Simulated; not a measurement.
# C2H8O3Si: molecular dynamics

The plan is to follow the molecule's vibrations and see whether its bonds hold. The start is relaxed first. Runs: 400 steps of 1 fs at constant energy, with velocities drawn for 300 K; 400 steps of 0.5 fs at constant energy (fourth-order Milne integrator), with velocities drawn for 500 K. SMILES of the start: OCC(O)[SiH2]O.

Method: RKS B3LYP-D4/STO-3G.

## Step 1: The system as given

Bond lengths: O1–C2 1.388 Å, C2–C3 1.530 Å, C3–O4 1.399 Å, C3–Si5 1.901 Å, Si5–O6 1.694 Å, O1–H7 0.940 Å, C2–H8 1.119 Å, C2–H9 1.106 Å, C3–H10 1.141 Å, O4–H11 1.051 Å, Si5–H12 1.471 Å, Si5–H13 1.528 Å, O6–H14 1.000 Å. Angles (14 of 21 angles, heavy atoms first): O1–C2–C3 109.5°, C2–C3–O4 109.9°, C2–C3–Si5 114.5°, O4–C3–Si5 117.3°, C3–Si5–O6 111.3°, O1–C2–H8 111.8°, O1–C2–H9 105.3°, C3–C2–H8 111.6°, C3–C2–H9 108.1°, C2–O1–H7 109.9°, C2–C3–H10 107.6°, O4–C3–H10 101.1°, Si5–C3–H10 105.0°, C3–O4–H11 103.9°.

Coordinates:

```xyz
14

O    -1.0669   -1.7392   -0.4399
C     0.2746   -1.4023   -0.3252
C     0.4085   -0.0984    0.4638
O    -0.2731   -0.2069    1.6807
Si    0.1197    1.4769   -0.5599
O     0.2255    2.8654    0.4043
H    -1.1556   -2.5399   -0.9235
H     0.7723   -1.3313   -1.3251
H     0.7296   -2.2143    0.2727
H     1.4881   -0.0233    0.8238
H    -1.1870   -0.6555    1.4198
H     1.1312    1.5889   -1.6224
H    -1.2906    1.4829   -1.1489
H    -0.1892    2.7678    1.3087
```

## Step 2: Relaxing the start

input.yaml reads:

```yaml
crystal:
  periodic: [false, false, false]
  atoms:
    - { symbol: O, position_ang: [-1.0669, -1.7392, -0.4399] }
    - { symbol: C, position_ang: [0.2746, -1.4023, -0.3252] }
    - { symbol: C, position_ang: [0.4085, -0.0984, 0.4638] }
    - { symbol: O, position_ang: [-0.2731, -0.2069, 1.6807] }
    - { symbol: Si, position_ang: [0.1197, 1.4769, -0.5599] }
    - { symbol: O, position_ang: [0.2255, 2.8654, 0.4043] }
    - { symbol: H, position_ang: [-1.1556, -2.5399, -0.9235] }
    - { symbol: H, position_ang: [0.7723, -1.3313, -1.3251] }
    - { symbol: H, position_ang: [0.7296, -2.2143, 0.2727] }
    - { symbol: H, position_ang: [1.4881, -0.0233, 0.8238] }
    - { symbol: H, position_ang: [-1.187, -0.6555, 1.4198] }
    - { symbol: H, position_ang: [1.1312, 1.5889, -1.6224] }
    - { symbol: H, position_ang: [-1.2906, 1.4829, -1.1489] }
    - { symbol: H, position_ang: [-0.1892, 2.7678, 1.3087] }
basis:
  gaussian: { orbitals: STO-3G }
hamiltonian:
  xc: b3lyp
  dispersion: d4
relax:
  f_tol: 0.02
  max_steps: 40
scf:
  lower_state_search: "off"
```

On the command line:

```
> dft run input.yaml --threads 1 --pin off --max-ram 2048MiB --backend cpu --events-out ev --progress --plain --runs-dir out
```

Log (excerpt; [...] marks lines left out):

```text
Warning: RAYON_NUM_THREADS=1 ignored (pool sized by the plan → 1); use --threads N
[...]
Functional definition: B3LYP
[...]
627 factors; integrals over basis functions are off by at most 1.2e-5 eV
[...]
mean field -16018.63687168 eV, -588.6740472121 hartree, gradient 1.6e-6 eV, S^2 0.000000; 0 other end points of the search recorded, 0 dependent functions left out
[...]
reference -16018.63708215 eV, -588.6740549469 hartree; 29, 29 occupied and 13, 13 virtual orbitals, 627 factors
relax step   1: F+E_penalty+E_count = -16019.09553574 eV  Δ(F+E_penalty+E_count) = +0.000e0 eV  max|allowed force component| = 4.776e0 eV/Å  Δτ_max = 0.0000 Å  (14 SCF iters, accepted)
[...]
relax step   6: F+E_penalty+E_count = -16020.09589188 eV  Δ(F+E_penalty+E_count) = -9.605e-3 eV  max|allowed force component| = 3.269e-1 eV/Å  Δτ_max = 0.0890 Å  (17 SCF iters, accepted)
[...]
relax step  11: F+E_penalty+E_count = -16020.11852810 eV  Δ(F+E_penalty+E_count) = -5.087e-3 eV  max|allowed force component| = 1.609e-1 eV/Å  Δτ_max = 0.0974 Å  (17 SCF iters, accepted)
[...]
relax step  16: F+E_penalty+E_count = -16020.36044262 eV  Δ(F+E_penalty+E_count) = -5.039e-2 eV  max|allowed force component| = 8.398e-1 eV/Å  Δτ_max = 0.1924 Å  (16 SCF iters, accepted)
[...]
relax step  21: F+E_penalty+E_count = -16020.43384534 eV  Δ(F+E_penalty+E_count) = -1.462e-3 eV  max|allowed force component| = 5.146e-2 eV/Å  Δτ_max = 0.0414 Å  (17 SCF iters, accepted)
relax step  22: F+E_penalty+E_count = -16020.43449272 eV  Δ(F+E_penalty+E_count) = -6.474e-4 eV  max|allowed force component| = 8.012e-2 eV/Å  Δτ_max = 0.0331 Å  (18 SCF iters, accepted)
relax step  23: F+E_penalty+E_count = -16020.43593048 eV  Δ(F+E_penalty+E_count) = -1.438e-3 eV  max|allowed force component| = 1.280e-1 eV/Å  Δτ_max = 0.0841 Å  (18 SCF iters, accepted)
```

## Step 3: The output, continued: start relaxed

The log, continued:

```text
relax step  24: F+E_penalty+E_count = -16020.43703077 eV  Δ(F+E_penalty+E_count) = -1.100e-3 eV  max|allowed force component| = 2.206e-1 eV/Å  Δτ_max = 0.0791 Å  (18 SCF iters, accepted)
relax step  25: F+E_penalty+E_count = -16020.43853640 eV  Δ(F+E_penalty+E_count) = -1.506e-3 eV  max|allowed force component| = 2.100e-1 eV/Å  Δτ_max = 0.0504 Å  (18 SCF iters, accepted)
relax step  26: F+E_penalty+E_count = -16020.44075406 eV  Δ(F+E_penalty+E_count) = -2.218e-3 eV  max|allowed force component| = 2.149e-1 eV/Å  Δτ_max = 0.1005 Å  (17 SCF iters, accepted)
relax step  27: F+E_penalty+E_count = -16020.44133378 eV  Δ(F+E_penalty+E_count) = -5.797e-4 eV  max|allowed force component| = 4.096e-1 eV/Å  Δτ_max = 0.1163 Å  (17 SCF iters, accepted)
relax step  28: F+E_penalty+E_count = -16020.44446731 eV  Δ(F+E_penalty+E_count) = -3.134e-3 eV  max|allowed force component| = 3.958e-1 eV/Å  Δτ_max = 0.0501 Å  (18 SCF iters, accepted)
relax step  29: F+E_penalty+E_count = -16020.46217782 eV  Δ(F+E_penalty+E_count) = -1.771e-2 eV  max|allowed force component| = 1.497e-1 eV/Å  Δτ_max = 0.2000 Å  (17 SCF iters, accepted)
relax step  30: F+E_penalty+E_count = -16020.46807455 eV  Δ(F+E_penalty+E_count) = -5.897e-3 eV  max|allowed force component| = 2.224e-1 eV/Å  Δτ_max = 0.0851 Å  (17 SCF iters, accepted)
relax step  31: F+E_penalty+E_count = -16020.45794620 eV  Δ(F+E_penalty+E_count) = +1.013e-2 eV  max|allowed force component| = 6.369e-1 eV/Å  Δτ_max = 0.1951 Å  (17 SCF iters, rejected (line search))
relax step  32: F+E_penalty+E_count = -16020.47656657 eV  Δ(F+E_penalty+E_count) = -8.492e-3 eV  max|allowed force component| = 9.582e-2 eV/Å  Δτ_max = 0.0975 Å  (17 SCF iters, accepted)
[...]
633 factors; integrals over basis functions are off by at most 1.5e-5 eV
mean field -16020.01503720 eV, -588.7246938609 hartree, gradient 4.7e-6 eV, S^2 0.000000; 0 other end points of the search recorded, 0 dependent functions left out
the calculation of the forces begins
reference -16020.01523535 eV, -588.7247011428 hartree; 29, 29 occupied and 13, 13 virtual orbitals, 633 factors
relax step  33: F+E_penalty+E_count = -16020.48397952 eV  Δ(F+E_penalty+E_count) = -7.413e-3 eV  max|allowed force component| = 1.115e-1 eV/Å  Δτ_max = 0.0981 Å  (17 SCF iters, accepted)
these checks for a lower state are left out or cut short: stability, starts, cluster_reference, orbital_swaps, neighbouring_geometries, increment
633 factors; integrals over basis functions are off by at most 3.1e-5 eV
mean field -16020.01640324 eV, -588.7247440620 hartree, gradient 5.0e-6 eV, S^2 0.000000; 0 other end points of the search recorded, 0 dependent functions left out
the calculation of the forces begins
reference -16020.01660056 eV, -588.7247513134 hartree; 29, 29 occupied and 13, 13 virtual orbitals, 633 factors
relax step  34: F+E_penalty+E_count = -16020.48514878 eV  Δ(F+E_penalty+E_count) = -1.169e-3 eV  max|allowed force component| = 3.953e-1 eV/Å  Δτ_max = 0.1463 Å  (17 SCF iters, accepted)
these checks for a lower state are left out or cut short: stability, starts, cluster_reference, orbital_swaps, neighbouring_geometries, increment
633 factors; integrals over basis functions are off by at most 2.8e-5 eV
mean field -16020.02247479 eV, -588.7249671873 hartree, gradient 4.8e-6 eV, S^2 0.000000; 0 other end points of the search recorded, 0 dependent functions left out
the calculation of the forces begins
reference -16020.02267190 eV, -588.7249744310 hartree; 29, 29 occupied and 13, 13 virtual orbitals, 633 factors
relax step  35: F+E_penalty+E_count = -16020.49155104 eV  Δ(F+E_penalty+E_count) = -6.402e-3 eV  max|allowed force component| = 1.662e-1 eV/Å  Δτ_max = 0.0180 Å  (19 SCF iters, accepted)
these checks for a lower state are left out or cut short: stability, starts, cluster_reference, orbital_swaps, neighbouring_geometries, increment
633 factors; integrals over basis functions are off by at most 3.4e-5 eV
mean field evaluation 256: about -16020.0616 eV, gradient 1.9e-2 eV
mean field -16020.02450729 eV, -588.7250418804 hartree, gradient 4.6e-6 eV, S^2 0.000000; 0 other end points of the search recorded, 0 dependent functions left out
the calculation of the forces begins
reference -16020.02470393 eV, -588.7250491066 hartree; 29, 29 occupied and 13, 13 virtual orbitals, 633 factors
relax step  36: F+E_penalty+E_count = -16020.49397818 eV  Δ(F+E_penalty+E_count) = -2.427e-3 eV  max|allowed force component| = 3.184e-2 eV/Å  Δτ_max = 0.0443 Å  (17 SCF iters, accepted)
these checks for a lower state are left out or cut short: stability, starts, cluster_reference, orbital_swaps, neighbouring_geometries, increment
634 factors; integrals over basis functions are off by at most 1.4e-5 eV
mean field -16020.02502699 eV, -588.7250609789 hartree, gradient 4.7e-6 eV, S^2 0.000000; 0 other end points of the search recorded, 0 dependent functions left out
the calculation of the forces begins
reference -16020.02522393 eV, -588.7250682163 hartree; 29, 29 occupied and 13, 13 virtual orbitals, 634 factors
relax step  37: F+E_penalty+E_count = -16020.49431512 eV  Δ(F+E_penalty+E_count) = -3.369e-4 eV  max|allowed force component| = 2.732e-2 eV/Å  Δτ_max = 0.0300 Å  (18 SCF iters, accepted)
these checks for a lower state are left out or cut short: stability, starts, cluster_reference, orbital_swaps, neighbouring_geometries, increment
634 factors; integrals over basis functions are off by at most 1.5e-5 eV
mean field -16020.02491389 eV, -588.7250568224 hartree, gradient 4.6e-6 eV, S^2 0.000000; 0 other end points of the search recorded, 0 dependent functions left out
the calculation of the forces begins
reference -16020.02511078 eV, -588.7250640583 hartree; 29, 29 occupied and 13, 13 virtual orbitals, 634 factors
relax step  38: F+E_penalty+E_count = -16020.49460334 eV  Δ(F+E_penalty+E_count) = -2.882e-4 eV  max|allowed force component| = 2.897e-2 eV/Å  Δτ_max = 0.0235 Å  (18 SCF iters, accepted)
these checks for a lower state are left out or cut short: stability, starts, cluster_reference, orbital_swaps, neighbouring_geometries, increment
634 factors; integrals over basis functions are off by at most 1.5e-5 eV
mean field -16020.02489616 eV, -588.7250561712 hartree, gradient 6.2e-6 eV, S^2 0.000000; 0 other end points of the search recorded, 0 dependent functions left out
the calculation of the forces begins
reference -16020.02509301 eV, -588.7250634050 hartree; 29, 29 occupied and 13, 13 virtual orbitals, 634 factors
relax step  39: F+E_penalty+E_count = -16020.49470242 eV  Δ(F+E_penalty+E_count) = -9.909e-5 eV  max|allowed force component| = 1.001e-2 eV/Å  Δτ_max = 0.0084 Å  (12 SCF iters, accepted)
Total energy: -16020.49489927 eV, -588.7423284666 hartree
Atom 0 at    -1.086115    -1.909177     0.430864 Å, force    -0.010011     0.002393     0.006928 eV/Å
Atom 1 at    -0.137627    -1.258142    -0.512106 Å, force     0.006440    -0.000503    -0.003814 eV/Å
Atom 2 at     0.535632    -0.055532     0.278180 Å, force     0.007343     0.005108     0.002691 eV/Å
Atom 3 at    -0.375981     0.236151     1.413922 Å, force     0.000099     0.007616     0.006362 eV/Å
Atom 4 at     0.571179     1.619363    -0.658697 Å, force     0.002207     0.002360    -0.007075 eV/Å
Atom 5 at    -0.736403     2.382993     0.121220 Å, force    -0.002040    -0.002842     0.002064 eV/Å
Atom 6 at    -0.471405    -2.528501     0.970956 Å, force     0.003792    -0.002604     0.000085 eV/Å
Atom 7 at    -0.766923    -0.894196    -1.349062 Å, force    -0.003347    -0.000826    -0.002182 eV/Å
Atom 8 at     0.607848    -1.974147    -0.912743 Å, force     0.000675    -0.001686    -0.000990 eV/Å
Atom 9 at     1.520998    -0.389813     0.669039 Å, force    -0.002457    -0.001871    -0.001808 eV/Å
Atom 10 at    -1.006720    -0.600181     1.304150 Å, force    -0.000783    -0.008746    -0.008171 eV/Å
Atom 11 at     1.855284     2.278355    -0.495764 Å, force    -0.000644    -0.001569     0.004345 eV/Å
Atom 12 at     0.362575     1.427132    -2.082210 Å, force    -0.001917    -0.001746     0.002374 eV/Å
Atom 13 at    -0.885243     1.636493     0.851152 Å, force     0.000642     0.004914    -0.000807 eV/Å
Dipole moment:     0.270904    -0.815088    -0.069364 e Å
Checks for a lower state left out: stability, starts, cluster_reference, orbital_swaps, neighbouring_geometries, increment
```

It took 43 s on 1 thread of AMD EPYC 9R45 (Zen 5), shared host; peak memory 0.14 GiB.

Step by step, one in 2:

| step | energy from step 1 (eV) | largest force component (eV/Å) |
| --- | --- | --- |
| 1 | 0.0000 | 4.7765 |
| 3 | -0.9441 | 0.4007 |
| 5 | -0.9908 | 0.5081 |
| 7 | -1.0083 | 0.1337 |
| 9x | -1.0136 | 0.6297 |
| 11 | -1.0230 | 0.1609 |
| 13 | -1.0510 | 0.6670 |
| 15 | -1.2145 | 0.6851 |
| 17 | -1.3189 | 0.3019 |
| 19 | -1.3347 | 0.1084 |
| 21 | -1.3383 | 0.0515 |
| 23 | -1.3404 | 0.1280 |
| 25 | -1.3430 | 0.2100 |
| 27 | -1.3458 | 0.4096 |
| 29 | -1.3666 | 0.1497 |
| 31x | -1.3624 | 0.6369 |
| 33 | -1.3884 | 0.1115 |
| 35 | -1.3960 | 0.1662 |
| 37 | -1.3988 | 0.0273 |
| 39 | -1.3992 | 0.0100 |

Step 1 is the start. 3 steps were tried and not accepted (marked x).

After: Bond lengths: O1–C2 1.488 Å, C2–C3 1.589 Å, C3–O4 1.485 Å, C3–Si5 1.919 Å, Si5–O6 1.703 Å, O1–H7 1.026 Å, C2–H8 1.109 Å, C2–H9 1.109 Å, C3–H10 1.112 Å, O4–H11 1.053 Å, Si5–H12 1.452 Å, Si5–H13 1.452 Å, O6–H14 1.055 Å. Angles (14 of 21 angles, heavy atoms first): O1–C2–C3 106.6°, C2–C3–O4 105.6°, C2–C3–Si5 115.2°, O4–C3–Si5 102.3°, C3–Si5–O6 98.8°, O1–C2–H8 105.1°, O1–C2–H9 112.0°, C3–C2–H8 111.6°, C3–C2–H9 112.6°, C2–O1–H7 102.5°, C2–C3–H10 108.8°, O4–C3–H10 109.5°, Si5–C3–H10 114.7°, C3–O4–H11 97.6°.

## Step 4: Run 1

400 steps of 1 fs at constant energy, with velocities drawn for 300 K, from the relaxed start.

input.yaml reads:

```yaml
crystal:
  periodic: [false, false, false]
  atoms:
    - { symbol: O, position_ang: [-1.086115, -1.909177, 0.430864] }
    - { symbol: C, position_ang: [-0.137627, -1.258142, -0.512106] }
    - { symbol: C, position_ang: [0.535632, -0.055532, 0.27818] }
    - { symbol: O, position_ang: [-0.375981, 0.236151, 1.413922] }
    - { symbol: Si, position_ang: [0.571179, 1.619363, -0.658697] }
    - { symbol: O, position_ang: [-0.736403, 2.382993, 0.12122] }
    - { symbol: H, position_ang: [-0.471405, -2.528501, 0.970956] }
    - { symbol: H, position_ang: [-0.766923, -0.894196, -1.349062] }
    - { symbol: H, position_ang: [0.607848, -1.974147, -0.912743] }
    - { symbol: H, position_ang: [1.520998, -0.389813, 0.669039] }
    - { symbol: H, position_ang: [-1.00672, -0.600181, 1.30415] }
    - { symbol: H, position_ang: [1.855284, 2.278355, -0.495764] }
    - { symbol: H, position_ang: [0.362575, 1.427132, -2.08221] }
    - { symbol: H, position_ang: [-0.885243, 1.636493, 0.851152] }
basis:
  gaussian: { orbitals: STO-3G }
hamiltonian:
  xc: b3lyp
  dispersion: d4
md:
  timestep: 1.0
  n_steps: 400
  ensemble: nve
  temperature: 300.0
  initial_velocities: maxwell_boltzmann
  seed: 785438
scf:
  lower_state_search: "off"
```

On the command line:

```
> dft run input.yaml --threads 1 --pin off --max-ram 2048MiB --backend cpu --events-out ev --progress --plain --runs-dir out
```

Log (excerpt; [...] marks lines left out):

```text
Warning: RAYON_NUM_THREADS=1 ignored (pool sized by the plan → 1); use --threads N
[...]
Functional definition: B3LYP
[...]
625 factors; integrals over basis functions are off by at most 9.1e-6 eV
[...]
mean field -16020.02490723 eV, -588.7250565780 hartree, gradient 7.7e-7 eV, S^2 0.000000; 0 other end points of the search recorded, 0 dependent functions left out
[...]
reference -16020.02510397 eV, -588.7250638080 hartree; 29, 29 occupied and 13, 13 virtual orbitals, 625 factors
md step     0: t =     0.00 fs  T =   300.0 K  F+E_penalty+E_count = -16020.49471350 eV  E_kin = 0.465336 eV  conserved = -16020.02937750 eV  (15 SCF iters)
[...]
md step    17: t =    17.00 fs  T =   170.9 K  F+E_penalty+E_count = -16020.28935422 eV  E_kin = 0.265098 eV  conserved = -16020.02425663 eV  (19 SCF iters, 3 dispersion substeps)
[...]
md step    34: t =    34.00 fs  T =   163.0 K  F+E_penalty+E_count = -16020.27914517 eV  E_kin = 0.252840 eV  conserved = -16020.02630552 eV  (19 SCF iters, 3 dispersion substeps)
[...]
md step    51: t =    51.00 fs  T =    90.9 K  F+E_penalty+E_count = -16020.16486115 eV  E_kin = 0.140951 eV  conserved = -16020.02391021 eV  (19 SCF iters, 3 dispersion substeps)
[...]
md step    68: t =    68.00 fs  T =    98.6 K  F+E_penalty+E_count = -16020.17665032 eV  E_kin = 0.152975 eV  conserved = -16020.02367486 eV  (19 SCF iters, 3 dispersion substeps)
md step    69: t =    69.00 fs  T =   116.5 K  F+E_penalty+E_count = -16020.20606517 eV  E_kin = 0.180712 eV  conserved = -16020.02535340 eV  (19 SCF iters, 3 dispersion substeps)
```

## Step 5: More of the same log: dynamics from the start

The log, continued (excerpt; [...] marks lines left out):

```text
md step    70: t =    70.00 fs  T =   131.6 K  F+E_penalty+E_count = -16020.23048995 eV  E_kin = 0.204168 eV  conserved = -16020.02632172 eV  (19 SCF iters, 3 dispersion substeps)
[...]
md step    93: t =    93.00 fs  T =   134.3 K  F+E_penalty+E_count = -16020.23329617 eV  E_kin = 0.208324 eV  conserved = -16020.02497220 eV  (19 SCF iters, 3 dispersion substeps)
[...]
md step   116: t =   116.00 fs  T =   198.3 K  F+E_penalty+E_count = -16020.33351876 eV  E_kin = 0.307580 eV  conserved = -16020.02593876 eV  (18 SCF iters, 3 dispersion substeps)
[...]
md step   139: t =   139.00 fs  T =    98.4 K  F+E_penalty+E_count = -16020.17655874 eV  E_kin = 0.152679 eV  conserved = -16020.02388011 eV  (19 SCF iters, 3 dispersion substeps)
[...]
md step   161: t =   161.00 fs  T =   200.6 K  F+E_penalty+E_count = -16020.33771204 eV  E_kin = 0.311152 eV  conserved = -16020.02655961 eV  (19 SCF iters, 3 dispersion substeps)
md step   162: t =   162.00 fs  T =   174.6 K  F+E_penalty+E_count = -16020.29585670 eV  E_kin = 0.270769 eV  conserved = -16020.02508809 eV  (19 SCF iters, 3 dispersion substeps)
```

## Step 6: The log goes on: dynamics from the start

The log, continued (excerpt; [...] marks lines left out):

```text
md step   163: t =   163.00 fs  T =   147.5 K  F+E_penalty+E_count = -16020.25322374 eV  E_kin = 0.228721 eV  conserved = -16020.02450246 eV  (19 SCF iters, 3 dispersion substeps)
[...]
md step   181: t =   181.00 fs  T =   158.3 K  F+E_penalty+E_count = -16020.27189794 eV  E_kin = 0.245466 eV  conserved = -16020.02643147 eV  (19 SCF iters, 3 dispersion substeps)
[...]
md step   199: t =   199.00 fs  T =   100.9 K  F+E_penalty+E_count = -16020.17973097 eV  E_kin = 0.156552 eV  conserved = -16020.02317894 eV  (20 SCF iters, 3 dispersion substeps)
[...]
md step   217: t =   217.00 fs  T =   205.4 K  F+E_penalty+E_count = -16020.34383749 eV  E_kin = 0.318541 eV  conserved = -16020.02529660 eV  (18 SCF iters, 3 dispersion substeps)
[...]
Atom 6 at    -0.313930    -2.584784     0.999925 Å, force     0.226933    -0.053294    -0.217339 eV/Å
Atom 7 at    -0.958473    -0.845341    -1.188287 Å, force     0.091594    -0.097535    -0.287988 eV/Å
Atom 8 at     0.469591    -1.966178    -1.064472 Å, force     0.395407     0.179851    -0.245855 eV/Å
Atom 9 at     1.481491    -0.446031     0.677911 Å, force     0.410778    -0.034210     0.457691 eV/Å
Atom 10 at    -0.941520    -0.700149     1.409765 Å, force     0.077175     0.878310    -0.393661 eV/Å
Atom 11 at     1.875452     2.291917    -0.661471 Å, force    -0.338778    -0.203349     0.679877 eV/Å
Atom 12 at     0.494792     1.401337    -2.077900 Å, force    -0.802510    -0.204376    -0.168891 eV/Å
Atom 13 at    -0.945425     1.706709     0.772034 Å, force    -0.058638     0.580483    -0.050262 eV/Å
Dipole moment:     0.222109    -0.786810    -0.006382 e Å
Checks for a lower state left out: stability, starts, cluster_reference, orbital_swaps, neighbouring_geometries, increment
```

Run time: 6.7 min. Hardware: 1 thread of AMD EPYC 9R45 (Zen 5), shared host; peak memory 0.11 GiB.

## Step 7: Frames and traces

The trajectory, every 16 steps (energies from step 0):

| time (fs) | T (K) | potential energy change (meV/atom) | total energy change (meV/atom) |
| --- | --- | --- | --- |
| 0.0 | 300 | 0.0 | 0.00 |
| 16.0 | 184 | 13.2 | 0.31 |
| 32.0 | 191 | 12.5 | 0.39 |
| 48.0 | 133 | 18.8 | 0.33 |
| 64.0 | 148 | 17.1 | 0.27 |
| 80.0 | 101 | 22.3 | 0.28 |
| 96.0 | 123 | 20.0 | 0.34 |
| 112.0 | 138 | 18.3 | 0.35 |
| 128.0 | 160 | 15.8 | 0.31 |
| 144.0 | 186 | 12.9 | 0.23 |
| 160.0 | 213 | 9.8 | 0.20 |
| 176.0 | 218 | 9.2 | 0.14 |
| 192.0 | 163 | 15.5 | 0.31 |
| 208.0 | 165 | 15.3 | 0.42 |
| 224.0 | 102 | 22.4 | 0.44 |
| 240.0 | 144 | 17.6 | 0.35 |
| 256.0 | 79 | 24.8 | 0.33 |
| 272.0 | 172 | 14.4 | 0.16 |
| 288.0 | 115 | 20.8 | 0.34 |
| 304.0 | 169 | 14.8 | 0.30 |
| 320.0 | 158 | 16.1 | 0.35 |
| 336.0 | 191 | 12.4 | 0.35 |
| 352.0 | 161 | 15.7 | 0.31 |
| 368.0 | 164 | 15.3 | 0.22 |
| 384.0 | 148 | 17.2 | 0.31 |
| 400.0 | 88 | 23.9 | 0.40 |

time (fs), T (K) and a bar:
```
      0.0        300 ##############################
     17.0        171 ############
     35.0        141 ########
     52.0         84 
     70.0        132 #######
     87.0        179 #############
    104.0        127 ######
    122.0        112 ####
    139.0         98 ##
    157.0        193 ###############
    174.0        197 ################
    191.0        197 ################
    209.0        152 #########
    226.0        103 ###
    243.0        141 ########
    261.0        151 #########
    278.0        172 ############
    296.0        135 #######
    313.0        117 #####
    330.0        139 ########
    348.0        176 #############
    365.0        168 ############
    383.0        156 ##########
    400.0         88 #
```

Maxima of the velocity power spectrum (cm⁻¹, relative height; resolution about 170 cm⁻¹): 540 (57), 750 (18), 1130 (100), 1400 (15), 1580 (10), 3290 (19).

(Continued in part 2 of 2.)
